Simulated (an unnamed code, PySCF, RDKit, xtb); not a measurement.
# Isomers of C4H8ClFSi, a sample narrowed down, part 3 of 3

A sample of isomers of C4H8ClFSi is drawn. Aim: find which of them has the lowest free energy at 298.15 K, then its properties. The sample is small against all isomers, and the most stable one of this formula need not be in it.

xtb, the unnamed code and PySCF; isolated molecules.

## (14) Electronic excitations (TD-PBE0/def2-SVPD)

An in-house driver calls PySCF's response routines at TD-PBE0/def2-SVPD; it has no typed input.

Output:

```text
coarse grid: 13640 points
cycle   1  E = -1005.7662288440  dE =  6.218e-01  |g| = 5.928e-01  |ddm| = 5.481e+00
cycle   2  E = -1005.7184216392  dE =  4.781e-02  |g| = 8.111e-01  |ddm| = 1.633e+00
cycle   3  E = -1005.8405140380  dE = -1.221e-01  |g| = 8.792e-02  |ddm| = 8.279e-01
cycle   4  E = -1005.8419581110  dE = -1.444e-03  |g| = 2.697e-02  |ddm| = 1.448e-01
cycle   5  E = -1005.8421145741  dE = -1.565e-04  |g| = 6.913e-03  |ddm| = 4.268e-02
cycle   6  E = -1005.8421262141  dE = -1.164e-05  |g| = 1.784e-03  |ddm| = 1.551e-02
cycle   7  E = -1005.8421270448  dE = -8.307e-07  |g| = 3.918e-04  |ddm| = 3.331e-03
final grid: 123088 points
cycle   8  E = -1005.9582452041  dE = -3.020e-05  |g| = 6.685e-03  |ddm| = 9.225e-02
cycle   9  E = -1005.9582381329  dE =  7.071e-06  |g| = 8.484e-03  |ddm| = 1.735e-02
cycle  10  E = -1005.9582571398  dE = -1.901e-05  |g| = 6.456e-04  |ddm| = 1.051e-02
cycle  11  E = -1005.9582572227  dE = -8.284e-08  |g| = 1.915e-04  |ddm| = 1.218e-03
cycle  12  E = -1005.9582572285  dE = -5.868e-09  |g| = 6.252e-05  |ddm| = 2.985e-04
cycle  13  E = -1005.9582572293  dE = -7.230e-10  |g| = 1.679e-05  |ddm| = 1.105e-04
converged SCF energy = -1005.9582572293

Static polarisability (au): isotropic 81.425, principal 72.217 78.006 94.053

Singlet excitations
state   eV       nm        f      main configurations
  1   7.5043    165.2   0.00235   H->L+2 0.96
  2   7.5369    164.5   0.02057   H->L+1 0.84, H->L 0.12
  3   7.6163    162.8   0.02422   H->L 0.85, H->L+1 0.12
  4   8.4821    146.2   0.05706   H-1->L+1 0.44, H-1->L 0.21, H-1->L+2 0.14
  5   8.4876    146.1   0.01054   H->L+3 0.71, H->L+4 0.16
  6   8.5009    145.8   0.00291   H->L+4 0.67, H->L+3 0.14, H-1->L 0.09
  7   8.7018    142.5   0.02727   H-1->L+2 0.42, H-1->L+1 0.37
  8   8.7205    142.2   0.00763   H-1->L 0.34, H-2->L 0.28, H-2->L+1 0.16

Triplet excitations (Tamm-Dancoff, eV): 7.0845 7.2303 7.4295
```

The roots found:

```csv
excited state,energy (eV),strength
1,7.504,0.0024
2,7.537,0.0206
3,7.616,0.0242
4,8.482,0.0571
5,8.488,0.0105
6,8.501,0.0029
7,8.702,0.0273
8,8.720,0.0076
```

## (15) NMR shieldings (GIAO PBE0/pcSseg-1)

An in-house driver calls PySCF's response routines at GIAO PBE0/pcSseg-1; it has no typed input.

Output:

```text
coarse grid: 13640 points
cycle   1  E = -1006.1712699162  dE =  6.795e-01  |g| = 6.405e-01  |ddm| = 3.466e+00
cycle   2  E = -1006.1212335484  dE =  5.004e-02  |g| = 8.792e-01  |ddm| = 1.135e+00
cycle   3  E = -1006.2526652688  dE = -1.314e-01  |g| = 8.840e-02  |ddm| = 6.492e-01
cycle   4  E = -1006.2540504501  dE = -1.385e-03  |g| = 2.922e-02  |ddm| = 9.173e-02
cycle   5  E = -1006.2542084710  dE = -1.580e-04  |g| = 6.399e-03  |ddm| = 2.536e-02
cycle   6  E = -1006.2542174172  dE = -8.946e-06  |g| = 2.249e-03  |ddm| = 8.534e-03
final grid: 123088 points
cycle   7  E = -1006.2998712830  dE = -3.158e-05  |g| = 9.219e-03  |ddm| = 2.469e-02
cycle   8  E = -1006.2998560093  dE =  1.527e-05  |g| = 1.198e-02  |ddm| = 1.801e-02
cycle   9  E = -1006.2998931919  dE = -3.718e-05  |g| = 7.848e-04  |ddm| = 1.050e-02
cycle  10  E = -1006.2998932640  dE = -7.205e-08  |g| = 3.390e-04  |ddm| = 7.686e-04
cycle  11  E = -1006.2998932801  dE = -1.617e-08  |g| = 4.964e-05  |ddm| = 2.274e-04
cycle  12  E = -1006.2998932805  dE = -3.918e-10  |g| = 1.802e-05  |ddm| = 6.233e-05
converged SCF energy = -1006.2998932805

GIAO shielding tensors (ppm)
atom      isotropic    diamagn.    paramagn.     s11        s22        s33       span
  0 C      168.182     256.204     -88.022    162.222    167.472    174.852     12.630
  1 C      157.719     248.774     -91.055    141.842    159.439    171.878     30.036
  2 C      157.107     247.578     -90.471    141.711    159.148    170.462     28.751
  3 C      168.222     255.373     -87.151    160.814    164.469    179.381     18.567
  4 Cl     884.408    1148.306    -263.898    740.722    908.431   1004.071    263.349
  5 F      315.272     468.254    -152.983    266.989    321.064    357.763     90.773
  6 Si     294.648     876.321    -581.673    253.890    293.033    337.020     83.129
  7 H       30.343      29.298       1.045     26.232     27.966     36.831     10.599
  8 H       30.575      29.903       0.671     26.173     28.040     37.511     11.338
  9 H       29.383      29.040       0.343     24.028     27.057     37.064     13.035
 10 H       30.149      30.827      -0.678     26.013     28.051     36.385     10.372
 11 H       30.052      30.777      -0.725     25.476     27.915     36.766     11.290
 12 H       29.360      29.782      -0.422     24.050     27.052     36.979     12.929
 13 H       30.233      30.800      -0.567     25.924     27.686     37.090     11.165
 14 H       30.797      31.624      -0.827     26.108     29.184     37.098     10.990
```

Isotropic shieldings, averaged over atoms that the bond graph makes equivalent (absolute, not shifts):

```
             atoms  shielding (ppm)
            C1, C4            168.2
            C2, C3            157.4
               Cl5            884.4
                F6            315.3
               Si7            294.6
  H8, H9, H14, H15            30.49
H10, H11, H12, H13            29.74
```

## (16) The cation at the same geometry (PBE0/def2-SVPD)

input.yaml

```yaml
basis:
  gaussian: {orbitals: def2-SVPD}
crystal:
  periodic: [false, false, false]
  atoms:
    - {symbol: C, position_ang: [0.878135, 1.809163, 0.229791]}
    - {symbol: C, position_ang: [0.982382, 0.907676, 1.473251]}
    - {symbol: C, position_ang: [-0.260439, 0.007758, 1.545743]}
    - {symbol: C, position_ang: [-0.467236, -0.671837, 0.179742]}
    - {symbol: Cl, position_ang: [1.281581, 0.027282, -2.526100]}
    - {symbol: F, position_ang: [-1.220895, 1.391421, -1.733066]}
    - {symbol: Si, position_ang: [0.046855, 0.679054, -1.006879]}
    - {symbol: H, position_ang: [1.843592, 2.220321, -0.096641]}
    - {symbol: H, position_ang: [0.203324, 2.662049, 0.419549]}
    - {symbol: H, position_ang: [1.103998, 1.495180, 2.396937]}
    - {symbol: H, position_ang: [1.880259, 0.270562, 1.387984]}
    - {symbol: H, position_ang: [-1.140539, 0.631525, 1.781916]}
    - {symbol: H, position_ang: [-0.173040, -0.727979, 2.360756]}
    - {symbol: H, position_ang: [-1.491780, -1.039249, 0.022101]}
    - {symbol: H, position_ang: [0.212475, -1.532400, 0.062704]}
magnetization: {spin_polarized: true, initial_magnetization: 1}
total_charge: 1
hamiltonian: {xc: pbe0}
```

Started as:

```bash
$ dft run input.yaml --threads 4 --pin off --max-ram 7830MiB --events-out events.jsonl --progress --plain --runs-dir runs
```

Output, shortened:

```text
Warning: RAYON_NUM_THREADS=4 ignored (pool sized by the plan → 4); use --threads N
[... 2 set-up lines as earlier in the session ...]
[...]
1904 factors; their error is unknown
[...]
mean field -27363.40807906 eV, -1005.5866993212 hartree, gradient 2.6e-5 eV, S^2 0.755311; 4 other end points of the search recorded, 0 dependent functions left out
reference -27363.40812271 eV, -1005.5867009254 hartree; 36, 35 occupied and 182, 183 virtual orbitals, 1904 factors
Total energy: -27363.40812271 eV, -1005.5867009254 hartree
```

Run time: 14 s. Hardware: 4 threads of Arm Neoverse V1, shared host; peak memory 1 GiB.

Difference from the parent: 10.11 eV.

## (17) The anion at the same geometry (PBE0/def2-SVPD)

Changes to input.yaml since step 16:

```diff
@@ -1,3 +1 @@
-basis:
-  gaussian: {orbitals: def2-SVPD}
 crystal:
@@ -20,4 +18,7 @@
     - {symbol: H, position_ang: [0.212475, -1.532400, 0.062704]}
+basis:
+  gaussian: {orbitals: def2-SVPD}
+total_charge: -1
 magnetization: {spin_polarized: true, initial_magnetization: 1}
-total_charge: 1
-hamiltonian: {xc: pbe0}
+hamiltonian: {xc: {name: PBE0}}
+scf: {lower_state_search: "off"}
```

Started as:

```bash
$ dft run input.yaml --threads 4 --pin off --max-ram 7830MiB --events-out events.jsonl --progress --plain --runs-dir runs
```

Output, shortened:

```text
Warning: RAYON_NUM_THREADS=4 ignored (pool sized by the plan → 4); use --threads N
[... 2 set-up lines as earlier in the session ...]
[...]
1904 factors; their error is unknown
[...]
mean field -27372.02306297 eV, -1005.9032941406 hartree, gradient 5.7e-6 eV, S^2 0.750296; 0 other end points of the search recorded, 0 dependent functions left out
reference -27372.02310448 eV, -1005.9032956661 hartree; 37, 36 occupied and 181, 182 virtual orbitals, 1904 factors
Total energy: -27372.02310448 eV, -1005.9032956661 hartree
Checks for a lower state left out: stability, starts, cluster_reference, orbital_swaps, neighbouring_geometries, increment
```

Run time: 8.7 s. Hardware: 4 threads of Arm Neoverse V1, shared host; peak memory 0.92 GiB.

Parent less the species with the added electron: -1.49 eV. The extra electron isn't bound at this geometry, so the number measures the basis, not the molecule.

## (18) The triplet at the same geometry (PBE0/def2-SVPD)

Changes to input.yaml since step 17:

```diff
@@ -19,6 +19,8 @@
 basis:
-  gaussian: {orbitals: def2-SVPD}
-total_charge: -1
-magnetization: {spin_polarized: true, initial_magnetization: 1}
-hamiltonian: {xc: {name: PBE0}}
-scf: {lower_state_search: "off"}
+  gaussian:
+    orbitals: def2-SVPD
+magnetization:
+  spin_polarized: true
+  initial_magnetization: 2
+hamiltonian:
+  xc: {name: PBE0}
```

Started as:

```bash
$ dft run input.yaml --threads 4 --pin off --max-ram 7830MiB --events-out events.jsonl --progress --plain --runs-dir runs
```

Output, shortened:

```text
Warning: RAYON_NUM_THREADS=4 ignored (pool sized by the plan → 4); use --threads N
[... 2 set-up lines as earlier in the session ...]
[...]
1904 factors; their error is unknown
[...]
mean field -27366.40256720 eV, -1005.6967447307 hartree, gradient 1.0e-5 eV, S^2 2.004448; 8 other end points of the search recorded, 0 dependent functions left out
reference -27366.40261173 eV, -1005.6967463672 hartree; 37, 35 occupied and 181, 183 virtual orbitals, 1904 factors
Total energy: -27366.40261173 eV, -1005.6967463672 hartree
```

It took 33 s on 4 threads of Arm Neoverse V1, shared host; peak memory 1.1 GiB.

It lies 7.11 eV above the singlet.

## (19) What came out

This closing draws on all 3 parts.

```
                                           quantity                                                                    value
                             lowest structure found                                                 F[Si]1(Cl)CCCC1, singlet
                                      next finalist                   C=C(C)[Si@](C)(F)Cl, singlet, 5.1 kcal/mol higher in G
          share at equilibrium, among the finalists                                                                  100.0 %
                                             funnel  35 starts, 35 minima at GFN2-xTB, 7 screening runs, 3 relaxed, 3 ranked
                     dipole moment (PBE0/def2-SVPD)                                                                   2.79 D
                       HOMO energy (PBE0/def2-SVPD)                                                                 -8.25 eV
                       LUMO energy (PBE0/def2-SVPD)                                                                  0.44 eV
                     HOMO–LUMO gap (PBE0/def2-SVPD)                                                                  8.69 eV
              lowest excitation (TD-PBE0/def2-SVPD)                                                      7.50 eV (f = 0.002)
       strongest of the states computed, same level                                                      8.48 eV (f = 0.057)
lowest triplet excitation, same level, Tamm-Dancoff                                                                  7.08 eV
                         vertical ionisation energy                                                                 10.11 eV
                         vertical electron affinity                       -1.49 eV (unbound: the value depends on the basis)
                      vertical triplet less singlet                                                                 +7.11 eV
```

What this shows: The lowest structure found is `F[Si]1(Cl)CCCC1`. The margin of 5.1 kcal/mol over the next finalist is beyond the usual error of the last level; it says nothing of structures that weren't ranked. GFN2-xTB, HF/STO-3G, r2SCAN-D4/def2-SVP, PBE0-D3(BJ)/def2-SVP, HF/def2-SVP and MP2/def2-SVP already put its bonding pattern lowest among the structures in one piece. One minimum inside the window was never screened. The search is not exhaustive (a finite list of starts, one conformer a finalist), so a lower isomer can't be ruled out. Only 14 drawn patterns were tried, so whole families of isomers are missing, and the result ranks this sample alone.
